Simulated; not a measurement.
# Be3TeO2: a trial structure relaxed, part 3 of 3

Aim: relax a trial structure of Be3TeO2 and see where it ends.

DFT PBE, scalar-relativistic, plane waves, PAW.

### Step 5. Relaxation repeated from the relaxed cell

Contents of input.yaml:

```yaml
crystal:
  lattice:
    - [4.8503146375, 0.0, 0.0]
    - [-2.4251573188, 4.2004956924, 0.0]
    - [0.0, 0.0, 7.4552281765]
  atoms:
    - { symbol: Be, position: [0.5, 0.0, 0.5] }
    - { symbol: Be, position: [0.0, 0.5, 0.5] }
    - { symbol: Be, position: [0.5, 0.5, 0.5] }
    - { symbol: Te, position: [0.0, 0.0, 0.5] }
    - { symbol: O, position: [0.0, 0.0, 0.2453318729] }
    - { symbol: O, position: [0.0, 0.0, 0.7546681271] }
basis:
  ecutwfc: 420
kpoints:
  mp_grid: { grid: [12, 12, 6] }
hamiltonian:
  xc: pbe
scf:
  occupations: { method: gaussian, width: 0.1 }
output:
  forces: true
  stress: true
  eigenvalues: true
  write_density: true
  write_potential: true
  elf: true
  volumetric_format: npy
relax:
  adjacent_minimum: "off"
  f_tol: 0.01
  max_steps: 80
  cell: { stress_tol: 0.05 }
```

Command:

```bash
$ dft run input.yaml --threads 1 --pin off --max-ram 2560MiB --backend cpu --events-out ev --progress --plain --runs-dir out
```

Log, shortened:

```text
Warning: RAYON_NUM_THREADS=1 ignored (pool sized by the plan → 1); use --threads N
[...]
Pseudopotentials: kind: paw
Pseudopotential: Be, paw, valence charge 2, recommended cutoff 420 eV (normal), Be.paw
Pseudopotential: Te, paw, valence charge 16, recommended cutoff 420 eV (normal), Te.paw
Pseudopotential: O, paw, valence charge 6, recommended cutoff 420 eV (normal), O.paw
Functional definition: PBE
[...]
Crystal: 6 atoms, lattice volume = 151.891 Å³
Basis set: ecut = 420 eV, 2935 PW (Γ), exchange–correlation on 72×72×100 points (8 copies of the dense FFT grid, shifted against one another)
[...]
WARN: The input density's exchange-correlation potential varies sharply where the density is thin. Do not read a vacuum level from v_tot or v_xc, or from such a field of the output density. On a cell that repeats whose density bears no net charge and no dipole along the vacuum's axis use [...]
--- Relaxed structure (1 steps of the walk, 1 accepted, 1 SCFs on fresh bases) ---
  F+E_penalty+E_count = -8383.80427510 eV   max|allowed force component| = 1.472e-3 eV/Å   (the final SCF, on the basis selected at the relaxed cell)
  cell:  # Å, volume = 151.8908 Å³
    - [4.850314637487004, 2.8867466949170492e-11, 0.0]
    - [-2.425157318768502, 4.200495692396822, 0.0]
    - [0.0, 0.0, 7.4552281765]
  atoms:
    - { symbol: Be, position: [0.5, 0.0, 0.5] }
    - { symbol: Be, position: [0.0, 0.5, 0.5] }
    - { symbol: Be, position: [0.5, 0.49999999999999994, 0.5] }
    - { symbol: Te, position: [0.0, 0.0, 0.5] }
    - { symbol: O, position: [0.0, 0.0, 0.2453318729] }
    - { symbol: O, position: [0.0, 0.0, 0.7546681271] }
```

It took 82 s on 1 thread of Intel Xeon at 2.50GHz (Skylake/Cascade Lake), shared host; peak memory 0.57 GiB.

Step by step:

| step | energy from step 1 (eV/cell) | largest force component (eV/Å) | pressure (GPa) | volume (Å³) |
| --- | --- | --- | --- | --- |
| 1 | 0.0000 | 0.0015 | 0.00 | 151.89 |
| 2 | 0.0000 | 0.0015 | 0.00 | 151.89 |

Step 1 is the start. Step 2 repeats the geometry before it on a plane-wave basis chosen anew for that cell, so its energy need not be comparable with the rows above.

|  | before | after | change |
| --- | --- | --- | --- |
| a (Å) | 4.850 | 4.850 | 0.0 % |
| b (Å) | 4.850 | 4.850 | 0.0 % |
| c (Å) | 7.455 | 7.455 | 0.0 % |
| volume (Å³/atom) | 25.32 | 25.32 | 0.0 % |
| shortest distance (Å) | 1.899 | 1.899 | 0.0 % |
| space group (0.01 Å) | P6/mmm | P6/mmm | same |

Forces and stress were held to the start's 24 operations: a distortion of lower symmetry was not tested.

Density in a lattice plane of the grid's cell (edges 4.85 and 7.46 Å, at 0.000 of the third edge), which holds Be and Te and O.

Ten even steps from ' ' (0.00 e/Å³) to '@' (17.70 e/Å³):
```
                                
                                
                                
::..                          ..
==--..                      ..--
::..                          ..
                                
..                              
++--..                      ..--
@@**::                      ::**
++--..                      ..--
..                              
                                
::..                          ..
==--..                      ..--
::..                          ..
                                
                                
                                
                                
```
Columns run along the first of these edges and rows up along the second, over one cell in 16 and 20 even steps from the bottom left corner. Atoms in the plane (fractional): Be at (0.50, 0.50), Te at (0.00, 0.50), O at (0.00, 0.25), O at (0.00, 0.75).

ELF in the same plane.

Ten even steps from '0' (0.00) to '9' (0.85):
```
0000000000000000
5543100000001345
9986410000014689
8998520000025899
3798510000015897
6886210000012688
7653111101111356
3343443101344343
0135775000577531
4025785000587520
0135775000577531
3343443101344343
7653111101111356
6886210000012688
3798510000015897
8998520000025899
9986410000014689
5543100000001345
0000000000000000
0000000000000000
```
Columns run along the first of these edges and rows up along the second, over one cell in 16 and 20 even steps from the bottom left corner. Atoms in the plane (fractional): Be at (0.50, 0.50), Te at (0.00, 0.50), O at (0.00, 0.25), O at (0.00, 0.75).

Both are smooth fields of the valence electrons: close to the nuclei they are not physical.

The highest ELF values outside the cores: 0.92 between the atoms, 1.3 Å from Be; 0.86 beside O, off the lines to its neighbours, 0.6 Å from O; 0.76 on the Be–Te line, 1.0 Å from Be.

### Step 6. Variant: occupations.method tetrahedron, width left out

Changes to input.yaml since step 5:

```diff
@@ -19,15 +19,6 @@
 scf:
-  occupations: { method: gaussian, width: 0.1 }
+  occupations: { method: tetrahedron }
 output:
   forces: true
+  eigenvalues: true
   stress: true
-  eigenvalues: true
-  write_density: true
-  write_potential: true
-  elf: true
-  volumetric_format: npy
-relax:
-  adjacent_minimum: "off"
-  f_tol: 0.01
-  max_steps: 80
-  cell: { stress_tol: 0.05 }
```

Command:

```bash
$ dft run input.yaml --threads 1 --pin off --max-ram 2560MiB --backend cpu --events-out ev --progress --plain --runs-dir out
```

Log, shortened:

```text
Warning: output.forces, output.stress, relax.cell or npt_langevin: where a Kohn–Sham band that disperses or a degenerate level is filled in part under the method tetrahedron, the forces or the stress that this run publishes need not agree with its energy (scf.occupations.method in the [...]
Warning: RAYON_NUM_THREADS=1 ignored (pool sized by the plan → 1); use --threads N
[...]
Pseudopotentials: kind: paw
Pseudopotential: Be, paw, valence charge 2, recommended cutoff 420 eV (normal), Be.paw
Pseudopotential: Te, paw, valence charge 16, recommended cutoff 420 eV (normal), Te.paw
[...]
--- Forces (eV/Å), atoms counted from 1 ---
  atom   1  Be     0.00000000    -0.00000000     0.00000000
  atom   2  Be     0.00000000     0.00000000     0.00000000
  atom   3  Be     0.00000000     0.00000000     0.00000000
  atom   4  Te     0.00000000     0.00000000     0.00000000
  atom   5  O      0.00000000     0.00000000    -0.00066691
  atom   6  O      0.00000000     0.00000000     0.00066691
[...]
--- Stress (GPa, compression-positive) ---
       -0.003964       0.000000       0.000000
        0.000000      -0.003964       0.000000
        0.000000       0.000000       0.041880
  P = ⅓ Tr σ = 0.0113 GPa (0.113 kbar)
--- Band table (eV; the first three rows and the last of 76) ---
[... band rows left out ...]
[...]
```

Run time: 33 s. Hardware: 1 thread of Intel Xeon at 2.50GHz (Skylake/Cascade Lake), shared host; peak memory 0.53 GiB.

```tsv
run	ending	energy change	pressure (GPa)	gap (eV)	force (eV/Å)	cycles	time
step 5	converged	0	0.0	0.00	0.00	-	82 s
variant	converged	+0.1 meV/atom (σ→0)	0.0	0.00	0.00	7	33 s
```

Changing the smearing hardly moves the energy: +0.1 meV/atom.

### Step 7. Results

This closing draws on all 3 parts. Changes of volume or cell count from the first structure of part 1.

| quantity | value |
| --- | --- |
| symmetry at the end (tolerance 0.05 Å) | space group P6/mmm (No. 191) |
| conventional cell | a = 4.850 Å, b = 4.850 Å, c = 7.455 Å, α = 90.00°, β = 90.00°, γ = 120.00° |
| volume | 25.32 Å³/atom |
| energy over the elements (uncorrected; H, N, O, F and Cl as molecules) | +0.73 eV/atom |
| gap on the mesh | none (metal) |

What this shows: The space group P6/mmm (No. 191) is kept, and the volume per atom grows by 84.8 % from the first guess. The formation energy is positive, so the separate elements lie lower. No finished test with a distortion of lower symmetry is shown, so the end may be a saddle point. The runs treat Te without spin-orbit coupling. Layers here are held mostly by dispersion, which this level lacks, so their spacing and the stiffness across them are unreliable there.
